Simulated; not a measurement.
# MnB3: a trial structure relaxed

Where does MnB3 go from the start given, AlF3 type (R-3c, No. 167)?

Program: an electronic-structure code. Level of theory: DFT PBE, scalar-relativistic, plane waves, PAW. These are calculated values, not measurements.

### Step 1. The structure to begin with

It takes space group R-3c (No. 167, trigonal). The conventional cell has a = 4.600 Å, b = 4.600 Å, c = 11.613 Å, α = 90.00°, β = 90.00°, γ = 120.00°. Around Mn (site symmetry -3) lie 6 B at 1.68 Å. B (site symmetry 2) has 2 Mn at 1.68 Å as nearest neighbours.

As a file:

```cif
data_structure
_symmetry_space_group_name_H-M 'P 1'
_symmetry_Int_Tables_number 1
_cell_length_a 4.6946
_cell_length_b 4.6946
_cell_length_c 4.6946
_cell_angle_alpha 58.677
_cell_angle_beta 58.677
_cell_angle_gamma 58.677
_cell_volume 70.95
loop_
_atom_site_label
_atom_site_type_symbol
_atom_site_fract_x
_atom_site_fract_y
_atom_site_fract_z
_atom_site_occupancy
Mn1 Mn 0.50000 0.50000 0.50000 1
Mn2 Mn 0.00000 0.00000 0.00000 1
B1 B 0.17750 0.32250 0.75000 1
B2 B 0.75000 0.17750 0.32250 1
B3 B 0.32250 0.75000 0.17750 1
B4 B 0.82250 0.67750 0.25000 1
B5 B 0.25000 0.82250 0.67750 1
B6 B 0.67750 0.25000 0.82250 1
```

### Step 2. Quick check of gap, pressure and forces

File input.yaml:

```yaml
crystal:
  lattice:
    - [2.3001953773, 1.3280184202, 3.8709616079]
    - [-2.3001953773, 1.3280184202, 3.8709616079]
    - [0.0, -2.6560368405, 3.8709616079]
  atoms:
    - { symbol: Mn, position: [0.5, 0.5, 0.5], spin: 4.0 }
    - { symbol: Mn, position: [0.0, 0.0, 0.0], spin: 4.0 }
    - { symbol: B, position: [0.1775, 0.3225, 0.75] }
    - { symbol: B, position: [0.75, 0.1775, 0.3225] }
    - { symbol: B, position: [0.3225, 0.75, 0.1775] }
    - { symbol: B, position: [0.8225, 0.6775, 0.25] }
    - { symbol: B, position: [0.25, 0.8225, 0.6775] }
    - { symbol: B, position: [0.6775, 0.25, 0.8225] }
basis:
  ecutwfc: 420
kpoints:
  mp_grid: { grid: [6, 6, 6] }
hamiltonian:
  xc: pbe
scf:
  occupations: { method: gaussian, width: 0.1 }
  lower_state_search: "off"
output:
  forces: true
  stress: true
  eigenvalues: true
  populations: true
magnetization:
  spin_polarized: true
```

The run is started by

```
$ dft run input.yaml --threads 1 --pin off --max-ram 2560MiB --backend cpu --events-out ev --progress --plain --runs-dir out
```

The log of the run, shortened:

```text
[...]
SCF converged after 14 iterations
Magnetization: 0.0000 μB (24.0000 up, 24.0000 down)
Absolute magnetization: 0.0000 μB (∫|ρ↑−ρ↓|, with the PAW one-centre terms)
Spin contamination: 0.0000 ħ² per cell (⟨S²⟩ above its minimum at these occupations)
[...]
Free energy (F): -8715.369862 eV
[...]
E sigma→0 (E₀):  -8715.364793 eV
Entropy (-TS):   -0.010138 eV (-1.267 meV/atom)
Fermi energy:    10.888711 eV
[...]
--- Forces (eV/Å), atoms counted from 1 ---
  atom   1  Mn     0.00000000     0.00000000     0.00000000
  atom   2  Mn     0.00000000     0.00000000    -0.00000000
  atom   3  B     -0.63254764     0.00000000    -0.00000000
  atom   4  B      0.31627382    -0.54780232    -0.00000000
  atom   5  B      0.31627382     0.54780232     0.00000000
  atom   6  B      0.63254764     0.00000000    -0.00000000
  atom   7  B     -0.31627382     0.54780232     0.00000000
  atom   8  B     -0.31627382    -0.54780232    -0.00000000
[...]
--- Stress (GPa, compression-positive) ---
       87.427538       0.000000      -0.000000
        0.000000      87.427538       0.000000
       -0.000000       0.000000      87.357876
  P = ⅓ Tr σ = 87.4043 GPa (874.043 kbar)
--- Band table (eV; the first three rows and the last of 64) ---
[...]
--- Löwdin populations: 8 sites ---
  site symbol       q [e]    m [muB]
     0     Mn     14.9947    -0.0000
     1     Mn     14.9947    -0.0000
     2      B      2.9719     0.0000
     3      B      2.9719     0.0000
     4      B      2.9719     0.0000
     5      B      2.9719     0.0000
     6      B      2.9719     0.0000
     7      B      2.9719     0.0000
  spilling = 0.003729 (of n_electrons = 48.000000)
```

Wall time 8.6 s (1 thread of Intel Xeon 6975P-C (Granite Rapids), shared host); peak memory 0.46 GiB.

By site:

```csv
atom,Löwdin electrons
Mn1,14.99
Mn2,14.99
B3,2.97
B4,2.97
B5,2.97
B6,2.97
B7,2.97
B8,2.97
```

The Löwdin counts miss 0.18 of the 48 electrons, which the atomic orbitals do not span, so they are no charges.

From the probe: pressure 87.4 GPa, largest force 0.63 eV/Å, gap on this mesh none (metal). With stress or forces this large, a rough relaxation on a coarse mesh goes ahead of the careful one.

### Step 3. Rough relaxation on the coarse mesh

input.yaml, as its differences from that of step 2:

```diff
@@ -6,4 +6,4 @@
   atoms:
-    - { symbol: Mn, position: [0.5, 0.5, 0.5], spin: 4.0 }
-    - { symbol: Mn, position: [0.0, 0.0, 0.0], spin: 4.0 }
+    - { symbol: Mn, position: [0.5, 0.5, 0.5] }
+    - { symbol: Mn, position: [0.0, 0.0, 0.0] }
     - { symbol: B, position: [0.1775, 0.3225, 0.75] }
@@ -27,4 +27,6 @@
   eigenvalues: true
-  populations: true
-magnetization:
-  spin_polarized: true
+relax:
+  adjacent_minimum: "off"
+  f_tol: 0.04
+  max_steps: 70
+  cell: { stress_tol: 0.4 }
```

The run is started by

```
$ dft run input.yaml --threads 1 --pin off --max-ram 2560MiB --backend cpu --events-out ev --progress --plain --runs-dir out
```

The log of the run:

```text
Warning: RAYON_NUM_THREADS=1 ignored (pool sized by the plan → 1); use --threads N
Engine: dft, x86_64-unknown-linux-gnu
Pseudopotentials: kind: paw
Pseudopotential: Mn, paw, valence charge 15, recommended cutoff 420 eV (normal), Mn.paw
Pseudopotential: B, paw, valence charge 3, recommended cutoff 420 eV (normal), B.paw
Functional definition: PBE
  parameter kappa = 0.804
  parameter beta = 0.06672455060314922
  exchange = pbe_x(kappa = kappa, mu = beta*pi^2/3)
  correlation = pbe_c(beta = beta)
Crystal: 8 atoms, lattice volume = 70.948 Å³
Basis set: ecut = 420 eV, 1393 PW (Γ), exchange–correlation on 64×64×64 points (8 copies of the dense FFT grid, shifted against one another)
Bands: 32, of which v1, the nominal top of the filled ones, is band 24 counted from 1 (23 counted from 0)
Symmetry: 12 space group operations
Space group: R-3c (ITA 167), of the structure as read, at distance tolerance 4.1e-5 Å
k-points: 32 of 216
Non-local potential: Mn, projectors of the file, l = 0: 3, l = 1: 2, l = 2: 3, l = 3: 1
Non-local potential: B, projectors of the file, l = 0: 2, l = 1: 2, l = 2: 1
PAW form: soft (Blöchl's): semilocal exchange-correlation on the pseudo side does not see the compensation charge
PAW one-centre angular grid: Mn, 590 points (default); XC on 64 Gauss nodes
PAW one-centre angular grid: B, 110 points (default); XC on 64 Gauss nodes
Initial density: superposition of atomic densities (neutral atoms: chi_scale 0, normalization atom), corrected by the library's trained network
Initial wavefunctions: pseudopotential atomic-orbital guess
Functional: x = pbe(κ = 0.804, μ = 0.2195149727645171), c = pbe(β = 0.06672455060314922)
SCF iter   1: F=—  HF=-8715.385187 eV  |F-HF|=—  |Δ(HF+E_count)|=         —  Δρ=1.82e-2  dr2=1.74e-1  ethr=1.77e-3  ⟨swp⟩=5.3  Hψ=4246  notcnv=0  defer=11
preconditioner: auto → LDOS  [metal: Δε(μ)=0.077 eV  Ē_g=7.961 eV  σ=0.100 eV  W_gap=0.41  n_scr=14 (ndim 8)  ℏωp=24.9 eV  f_vac=0.013  D(μ)=1.97/eV (n_scr^D=14)  β→1.0]
SCF iter   2: F=—  HF=-8715.390615 eV  |F-HF|=—  |Δ(HF+E_count)|=   5.43e-3  Δρ=1.35e-2  dr2=1.59e-1  ethr=3.63e-4  ⟨swp⟩=3.0  Hψ=2073  notcnv=0  defer=70
SCF iter   3: F=—  HF=-8715.374731 eV  |F-HF|=—  |Δ(HF+E_count)|=   1.59e-2  Δρ=8.77e-3  dr2=4.12e-2  ethr=3.30e-4  ⟨swp⟩=2.1  Hψ=1562  notcnv=0  defer=70
SCF iter   4: F=—  HF=-8715.369998 eV  |F-HF|=—  |Δ(HF+E_count)|=   4.73e-3  Δρ=1.62e-3  dr2=1.38e-3  ethr=8.58e-5  ⟨swp⟩=2.0  Hψ=1554  notcnv=0  defer=70
SCF iter   5: F=—  HF=-8715.369883 eV  |F-HF|=—  |Δ(HF+E_count)|=   1.15e-4  Δρ=5.41e-4  dr2=1.21e-4  ethr=2.87e-6  ⟨swp⟩=2.0  Hψ=1332  notcnv=0  defer=70
SCF iter   6: F=—  HF=-8715.369859 eV  |F-HF|=—  |Δ(HF+E_count)|=   2.38e-5  Δρ=1.10e-4  dr2=5.21e-6  ethr=2.52e-7  ⟨swp⟩=2.0  Hψ=1340  notcnv=0  defer=70
SCF iter   7: F=—  HF=-8715.369862 eV  |F-HF|=—  |Δ(HF+E_count)|=   3.21e-6  Δρ=1.51e-5  dr2=1.13e-7  ethr=1.08e-8  ⟨swp⟩=2.1  Hψ=1687  notcnv=0  defer=70
SCF iter   8: F=-8715.369862 eV  HF=-8715.369862 eV  |F-HF|=4.59e-9  |Δ(HF+E_count)|=  2.51e-10  Δρ=5.38e-6  dr2=5.89e-9  ethr=2.08e-10  ⟨swp⟩=10.0  Hψ=4721  notcnv=0
SCF 1 converged in 8 iterations: F = -8715.369862 eV  dr2 = 5.89e-9
relax step   1: F+E_penalty+E_count = -8715.36986235 eV  Δ(F+E_penalty+E_count) = +0.000e0 eV  max|allowed force component| = 6.325e-1 eV/Å  Δτ_max = 0.0000 Å  P = +87.404 GPa  Ω = 70.948 Å³  (8 SCF iters, dr2 threshold 1.00e-7 eV, accepted)
Crystal: 8 atoms, lattice volume = 81.279 Å³
Basis set: ecut = 420 eV, 1567 PW (Γ), exchange–correlation on 64×64×64 points (8 copies of the dense FFT grid, shifted against one another)
Initial density: handed on by an earlier stage of this run
Initial wavefunctions: those handed on with the density
iter 1 solved again at ethr=3.10e-3 eV; its pass at ethr=3.10e-3 eV (dr2=1.49e0 eV) is discarded
SCF iter   1: F=—  HF=-8719.640407 eV  |F-HF|=—  |Δ(HF+E_count)|=         —  Δρ=3.75e-2  dr2=1.55e0  ethr=3.10e-3  ⟨swp⟩=1.0  Hψ=6323  notcnv=0
preconditioner: auto → LDOS  [metal: Δε(μ)=0.045 eV  Ē_g=7.322 eV  σ=0.100 eV  W_gap=0.24  n_scr=14 (ndim 8)  ℏωp=23.3 eV  f_vac=0.050  D(μ)=3.13/eV (n_scr^D=26)  β→1.0]
SCF iter   2: F=—  HF=-8719.634768 eV  |F-HF|=—  |Δ(HF+E_count)|=   5.64e-3  Δρ=5.08e-2  dr2=1.87e0  ethr=3.10e-3  ⟨swp⟩=3.1  Hψ=2019  notcnv=0
SCF iter   3: F=—  HF=-8719.453968 eV  |F-HF|=—  |Δ(HF+E_count)|=   1.81e-1  Δρ=1.01e-2  dr2=7.54e-2  ethr=3.10e-3  ⟨swp⟩=2.8  Hψ=1900  notcnv=0  defer=47
SCF iter   4: F=—  HF=-8719.448301 eV  |F-HF|=—  |Δ(HF+E_count)|=   5.67e-3  Δρ=1.52e-3  dr2=1.60e-3  ethr=1.57e-4  ⟨swp⟩=2.0  Hψ=1541  notcnv=0  defer=51
SCF iter   5: F=—  HF=-8719.448356 eV  |F-HF|=—  |Δ(HF+E_count)|=   5.54e-5  Δρ=4.49e-4  dr2=1.60e-4  ethr=3.33e-6  ⟨swp⟩=2.4  Hψ=1599  notcnv=0  defer=51
SCF iter   6: F=—  HF=-8719.448366 eV  |F-HF|=—  |Δ(HF+E_count)|=   1.04e-5  Δρ=7.05e-5  dr2=3.85e-6  ethr=3.34e-7  ⟨swp⟩=2.3  Hψ=1427  notcnv=0  defer=49
SCF iter   7: F=-8719.448366 eV  HF=-8719.448366 eV  |F-HF|=5.27e-7  |Δ(HF+E_count)|=   1.00e-7  Δρ=2.94e-5  dr2=5.90e-7  ethr=1.67e-9  ⟨swp⟩=10.7  Hψ=5727  notcnv=0
SCF 2 converged in 7 iterations: F = -8719.448366 eV  dr2 = 5.90e-7
relax step   2: F+E_penalty+E_count = -8719.44836581 eV  Δ(F+E_penalty+E_count) = -4.079e0 eV  max|allowed force component| = 3.390e-2 eV/Å  Δτ_max = 0.0554 Å  P = +46.115 GPa  Ω = 81.279 Å³  energy of the carried Pulay correction = -1.255e-2 eV  (7 SCF iters, dr2 threshold 8.00e-7 eV, accepted)
Crystal: 8 atoms, lattice volume = 93.191 Å³
Basis set: ecut = 420 eV, 1827 PW (Γ), exchange–correlation on 64×64×64 points (8 copies of the dense FFT grid, shifted against one another)
iter 1 solved again at ethr=2.90e-3 eV; its pass at ethr=3.10e-3 eV (dr2=1.39e0 eV) is discarded
SCF iter   1: F=—  HF=-8721.942818 eV  |F-HF|=—  |Δ(HF+E_count)|=         —  Δρ=3.27e-2  dr2=1.42e0  ethr=2.90e-3  ⟨swp⟩=1.1  Hψ=6466  notcnv=0
preconditioner: auto → LDOS  [metal: Δε(μ)=0.032 eV  Ē_g=6.759 eV  σ=0.100 eV  W_gap=0.18  n_scr=14 (ndim 8)  ℏωp=21.8 eV  f_vac=0.069  D(μ)=4.12/eV (n_scr^D=26)  β→1.0]
SCF iter   2: F=—  HF=-8721.905381 eV  |F-HF|=—  |Δ(HF+E_count)|=   3.74e-2  Δρ=4.41e-2  dr2=1.64e0  ethr=2.90e-3  ⟨swp⟩=3.0  Hψ=2007  notcnv=0
SCF iter   3: F=—  HF=-8721.785994 eV  |F-HF|=—  |Δ(HF+E_count)|=   1.19e-1  Δρ=1.18e-2  dr2=1.19e-1  ethr=2.90e-3  ⟨swp⟩=2.8  Hψ=1885  notcnv=0  defer=51
SCF iter   4: F=—  HF=-8721.776927 eV  |F-HF|=—  |Δ(HF+E_count)|=   9.07e-3  Δρ=2.11e-3  dr2=3.70e-3  ethr=2.47e-4  ⟨swp⟩=2.1  Hψ=1558  notcnv=0  defer=51
SCF iter   5: F=—  HF=-8721.776763 eV  |F-HF|=—  |Δ(HF+E_count)|=   1.64e-4  Δρ=5.79e-4  dr2=3.16e-4  ethr=7.71e-6  ⟨swp⟩=2.3  Hψ=1505  notcnv=0  defer=51
SCF iter   6: F=—  HF=-8721.776729 eV  |F-HF|=—  |Δ(HF+E_count)|=   3.36e-5  Δρ=1.01e-4  dr2=9.45e-6  ethr=6.59e-7  ⟨swp⟩=1.8  Hψ=1255  notcnv=0  defer=51
SCF iter   7: F=-8721.776728 eV  HF=-8721.776729 eV  |F-HF|=5.35e-7  |Δ(HF+E_count)|=   3.81e-7  Δρ=2.88e-5  dr2=6.68e-7  ethr=1.67e-9  ⟨swp⟩=9.6  Hψ=5959  notcnv=0
SCF 3 converged in 7 iterations: F = -8721.776728 eV  dr2 = 6.68e-7
relax step   3: F+E_penalty+E_count = -8721.77672839 eV  Δ(F+E_penalty+E_count) = -2.328e0 eV  max|allowed force component| = 2.801e-1 eV/Å  Δτ_max = 0.0679 Å  P = +17.447 GPa  Ω = 93.191 Å³  energy of the carried Pulay correction = -2.507e-2 eV  (7 SCF iters, dr2 threshold 8.00e-7 eV, accepted)
[... 13 lines left out ...]
relax step   4: F+E_penalty+E_count = -8722.60214307 eV  Δ(F+E_penalty+E_count) = -8.254e-1 eV  max|allowed force component| = 1.597e-1 eV/Å  Δτ_max = 0.1425 Å  P = -0.596 GPa  Ω = 105.202 Å³  energy of the carried Pulay correction = -3.602e-2 eV  (8 SCF iters, dr2 threshold 8.00e-7 eV, accepted)
[... 10 lines left out ...]
relax step   5: F+E_penalty+E_count = -8722.63193676 eV  Δ(F+E_penalty+E_count) = -2.979e-2 eV  max|allowed force component| = 5.027e-2 eV/Å  Δτ_max = 0.0469 Å  P = -1.376 GPa  Ω = 105.910 Å³  energy of the carried Pulay correction = -3.662e-2 eV  (6 SCF iters, dr2 threshold 8.00e-7 eV, accepted)
[... 11 lines left out ...]
relax step   6: F+E_penalty+E_count = -8722.64234331 eV  Δ(F+E_penalty+E_count) = -1.041e-2 eV  max|allowed force component| = 1.877e-3 eV/Å  Δτ_max = 0.0201 Å  P = +0.186 GPa  Ω = 104.781 Å³  energy of the carried Pulay correction = -3.566e-2 eV  (6 SCF iters, dr2 threshold 8.00e-7 eV, accepted)
[... 12 lines left out ...]
relax step   7: F+E_penalty+E_count = -8722.91769818 eV  Δ(F+E_penalty+E_count) = -2.754e-1 eV  max|allowed force component| = 1.882e-3 eV/Å  Δτ_max = 0.0000 Å  P = +3.538 GPa  Ω = 104.781 Å³  stress off target by 3.60e0 GPa  SCF on the basis re-selected at this cell (its energy is not comparable with the rows above)  (7 SCF iters)
[... 13 lines left out ...]
relax step   8: F+E_penalty+E_count = -8722.94568096 eV  Δ(F+E_penalty+E_count) = -2.798e-2 eV  max|allowed force component| = 8.369e-3 eV/Å  Δτ_max = 0.0040 Å  P = -0.473 GPa  Ω = 108.099 Å³  energy of the carried Pulay correction = -2.736e-3 eV  (7 SCF iters, dr2 threshold 8.00e-7 eV, accepted)
[... 11 lines left out ...]
relax step   9: F+E_penalty+E_count = -8722.94813769 eV  Δ(F+E_penalty+E_count) = -2.457e-3 eV  max|allowed force component| = 2.754e-4 eV/Å  Δτ_max = 0.0031 Å  P = +0.285 GPa  Ω = 107.553 Å³  energy of the carried Pulay correction = -2.209e-3 eV  (6 SCF iters, dr2 threshold 8.00e-7 eV, accepted)
Basis set: ecut = 420 eV, 2115 PW (Γ), exchange–correlation on 80×80×80 points (8 copies of the dense FFT grid, shifted against one another)
iter 1 solved again at ethr=1.94e-8 eV; its pass at ethr=3.10e-3 eV (dr2=9.29e-6 eV) is discarded
SCF iter   1: F=—  HF=-8722.950483 eV  |F-HF|=—  |Δ(HF+E_count)|=         —  Δρ=5.61e-5  dr2=4.41e-7  ethr=1.94e-8  ⟨swp⟩=4.0  Hψ=7192  notcnv=0
preconditioner: auto → LDOS  [metal: Δε(μ)=0.013 eV  Ē_g=6.264 eV  σ=0.100 eV  W_gap=0.07  n_scr=20 (ndim 8)  ℏωp=20.3 eV  f_vac=0.061  D(μ)=3.36/eV (n_scr^D=20)  β→1.0]
SCF iter   2: F=—  HF=-8722.950496 eV  |F-HF|=—  |Δ(HF+E_count)|=   1.28e-5  Δρ=6.90e-5  dr2=5.07e-6  ethr=9.19e-10  ⟨swp⟩=2.1  Hψ=1748  notcnv=0
SCF iter   3: F=—  HF=-8722.950496 eV  |F-HF|=—  |Δ(HF+E_count)|=   2.37e-7  Δρ=5.25e-5  dr2=2.60e-6  ethr=9.19e-10  ⟨swp⟩=2.3  Hψ=1821  notcnv=0
SCF iter   4: F=—  HF=-8722.950496 eV  |F-HF|=—  |Δ(HF+E_count)|=   1.76e-7  Δρ=4.68e-6  dr2=1.69e-8  ethr=9.19e-10  ⟨swp⟩=2.0  Hψ=1448  notcnv=0
SCF iter   5: F=-8722.950496 eV  HF=-8722.950496 eV  |F-HF|=9.64e-11  |Δ(HF+E_count)|=   3.08e-9  Δρ=5.48e-7  dr2=1.98e-10  ethr=1.07e-11  ⟨swp⟩=3.6  Hψ=4422  notcnv=0
SCF 10 converged in 5 iterations: F = -8722.950496 eV  dr2 = 1.98e-10
relax step  10: F+E_penalty+E_count = -8722.95049580 eV  Δ(F+E_penalty+E_count) = -2.358e-3 eV  max|allowed force component| = 2.756e-4 eV/Å  Δτ_max = 0.0000 Å  P = +0.282 GPa  Ω = 107.553 Å³  stress off target by 3.06e-1 GPa  SCF on the basis re-selected at this cell (its energy is not comparable with the rows above)  (5 SCF iters)
basis re-selected at this cell: Δ(F+E_penalty+E_count) = -2.358e-3 eV, ΔP = -0.003 GPa vs the last step (what re-selecting the basis moved, of the pressure what is left beyond the Pulay correction that the steps carried, after the strain that the cell walked since its last selection, with what the two solves' SCF thresholds leave and, on support functions, any second-order correction that the steps lacked; it is no measure of the basis error at this ecutwfc). The dense FFT grid was sized anew with the basis: this SCF ran on 40×40×40 points, the steps before it on 36×36×36, so part of this shift can come from that change (see relax.cell in the input reference). This SCF's stress stands 3.06e-1 GPa from its target on what of the cell is left free (relax.cell.stress_tol is 4.00e-1 GPa) and its largest allowed force component is 2.76e-4 eV/Å (relax.f_tol is 4.00e-2 eV/Å): within both
SCF converged after 5 iterations
Free energy (F): -8722.950496 eV
Harris-Foulkes:  -8722.950496 eV  (|F-HF|=9.64e-11)
Internal energy: -8722.933719 eV  (E = F + TS)
E sigma→0 (E₀):  -8722.942107 eV
Entropy (-TS):   -0.016777 eV (-2.097 meV/atom)
Fermi energy:    5.127022 eV
--- Per-component energies (eV) ---
  E_band       = -724.411693
  E_kinetic    = 869.913567
  E_local      = -6404.628871  (includes V_loc(G=0)·N_el)
  E_nonlocal   = 550.269146
  E_hartree    = 2683.476058
  E_xc         = -411.853654
  E_vxc        = -508.990056  (∫ρ·V_xc dr)
  E_paw        = -3061.460997  (= ΣΔE_a)
  E_vpaw       = -597.926376  (= ΣTr[D̂ρ^β])
  E_aug_tail   = -0.000028  (compensation charges beyond the density's cutoff)
  E_ewald      = -2948.648940
  E_smearing   = -0.016777  (= −TS)
  E_closure    = 0.000000  (closes the sum)
  Σ components = -8722.950496   (vs F -8722.950496, Δ=0.00e0)
--- Forces (eV/Å), atoms counted from 1 ---
  atom   1  Mn     0.00000000    -0.00000000     0.00000000
  atom   2  Mn     0.00000000     0.00000000    -0.00000000
  atom   3  B     -0.00027560    -0.00000000    -0.00000000
  atom   4  B      0.00013780    -0.00023867    -0.00000000
  atom   5  B      0.00013780     0.00023867     0.00000000
  atom   6  B      0.00027560     0.00000000     0.00000000
  atom   7  B     -0.00013780     0.00023867     0.00000000
  atom   8  B     -0.00013780    -0.00023867    -0.00000000
  max |Σ_I F_I| component: 5.42e-20 eV/Å
--- Stress (GPa, compression-positive) ---
        0.306215       0.000000      -0.000000
        0.000000       0.306215       0.000000
       -0.000000       0.000000       0.233677
  P = ⅓ Tr σ = 0.2820 GPa (2.820 kbar)
--- Band table (eV; the first three rows and the last of 32) ---
  k-point 0: bands = ["-72.9046", "-72.9040", "-41.7711", "-41.7667", "-41.7287", "-41.7287", "-41.7245", "-41.7245", "-3.8362", "0.9496", "0.9496", "1.0985", "1.5636", "1.7589", "1.7589", "1.9112", "2.1209", "2.1209", "2.7947", "2.7947", "4.1016", "4.4201", "4.4201", "5.2264", "5.2821", "5.2821", "8.7322", "8.8695", "8.8695", "9.6910", "9.6910", "10.1464"]
  k-point 1: bands = ["-72.9046", "-72.9041", "-41.7708", "-41.7670", "-41.7284", "-41.7284", "-41.7248", "-41.7248", "-3.6568", "0.2017", "0.8869", "0.9217", "0.9836", "1.4207", "2.0488", "2.1820", "2.4654", "2.9953", "3.0535", "3.1645", "3.9153", "4.1079", "4.2857", "5.1141", "5.1993", "5.4435", "8.7704", "8.8712", "8.9087", "9.5082", "9.7079", "10.1336"]
  k-point 2: bands = ["-72.9045", "-72.9042", "-41.7700", "-41.7678", "-41.7277", "-41.7276", "-41.7256", "-41.7255", "-3.1266", "-1.1342", "0.7640", "0.7681", "0.8816", "1.0884", "2.2819", "2.6538", "2.8882", "3.2934", "3.5376", "3.6988", "3.7106", "3.9001", "4.3734", "4.7744", "4.9207", "5.5000", "8.8506", "9.0490", "9.0886", "9.3024", "9.6986", "10.3026"]
  k-point 31: bands = ["-72.9043", "-72.9043", "-41.7689", "-41.7689", "-41.7266", "-41.7266", "-41.7266", "-41.7266", "-2.3825", "-2.3825", "1.0030", "1.0030", "1.0030", "1.0030", "2.4751", "2.4751", "3.2109", "3.2109", "3.2109", "3.2109", "4.4176", "4.4176", "4.4176", "4.4176", "5.1239", "5.1239", "9.1117", "9.1117", "9.1117", "9.1117", "9.3555", "9.3555"]
--- Relaxed structure (8 steps of the walk, 8 accepted, 2 SCFs on fresh bases) ---
  F+E_penalty+E_count = -8722.95049580 eV   max|allowed force component| = 2.756e-4 eV/Å   (the final SCF, on the basis selected at the relaxed cell)
  cell:  # Å, volume = 107.5530 Å³
    - [2.622224038146146, 1.5139417542797435, 4.515358154197208]
    - [-2.622224038146146, 1.5139417542797435, 4.515358154197208]
    - [4.2523656009582465e-34, -3.027883508617811, 4.515358154177653]
  atoms:
    - { symbol: Mn, position: [0.49999999999999994, 0.49999999999999994, 0.49999999999999994] }
    - { symbol: Mn, position: [7.473952213858855e-19, 5.588543377372449e-19, -1.3062495591387009e-18] }
    - { symbol: B, position: [0.25002342372275954, 0.24997657627724035, 0.75] }
    - { symbol: B, position: [0.75, 0.25002342372275954, 0.24997657627724024] }
    - { symbol: B, position: [0.2499765762772404, 0.75, 0.25002342372275965] }
    - { symbol: B, position: [0.7499765762772403, 0.7500234237227597, 0.2499999999999999] }
    - { symbol: B, position: [0.25, 0.7499765762772403, 0.7500234237227595] }
    - { symbol: B, position: [0.7500234237227595, 0.2499999999999999, 0.7499765762772402] }
```

Wall time 31 s (1 thread of Intel Xeon 6975P-C (Granite Rapids), shared host); peak memory 0.47 GiB.

The steps of the relaxation:

```
step  energy from step 1 (eV/cell)  largest force component (eV/Å)  pressure (GPa)  volume (Å³)
   1                        0.0000                          0.6325           87.40        70.95
   2                       -4.0785                          0.0339           46.12        81.28
   3                       -6.4069                          0.2801           17.45        93.19
   4                       -7.2323                          0.1597           -0.60       105.20
   5                       -7.2621                          0.0503           -1.38       105.91
   6                       -7.2725                          0.0019            0.19       104.78
   7                       -7.5478                          0.0019            3.54       104.78
   8                       -7.5758                          0.0084           -0.47       108.10
   9                       -7.5783                          0.0003            0.28       107.55
  10                       -7.5806                          0.0003            0.28       107.55
```

Step 1 is the start. Steps 7, 10 each repeat the geometry before them on a plane-wave basis chosen anew, so the energy can jump there without any move.

Lengths and angles in the start's conventional setting:

|  | before | after | change |
| --- | --- | --- | --- |
| a (Å) | 4.600 | 5.244 | +14.0 % |
| b (Å) | 4.600 | 5.244 | +14.0 % |
| c (Å) | 11.613 | 13.546 | +16.6 % |
| volume (Å³/atom) | 8.87 | 13.44 | +51.6 % |
| shortest distance (Å) | 1.677 | 1.888 | +12.6 % |
| space group (0.01 Å) | R-3c | R-3m | changed |

[end of part 1 of 2]
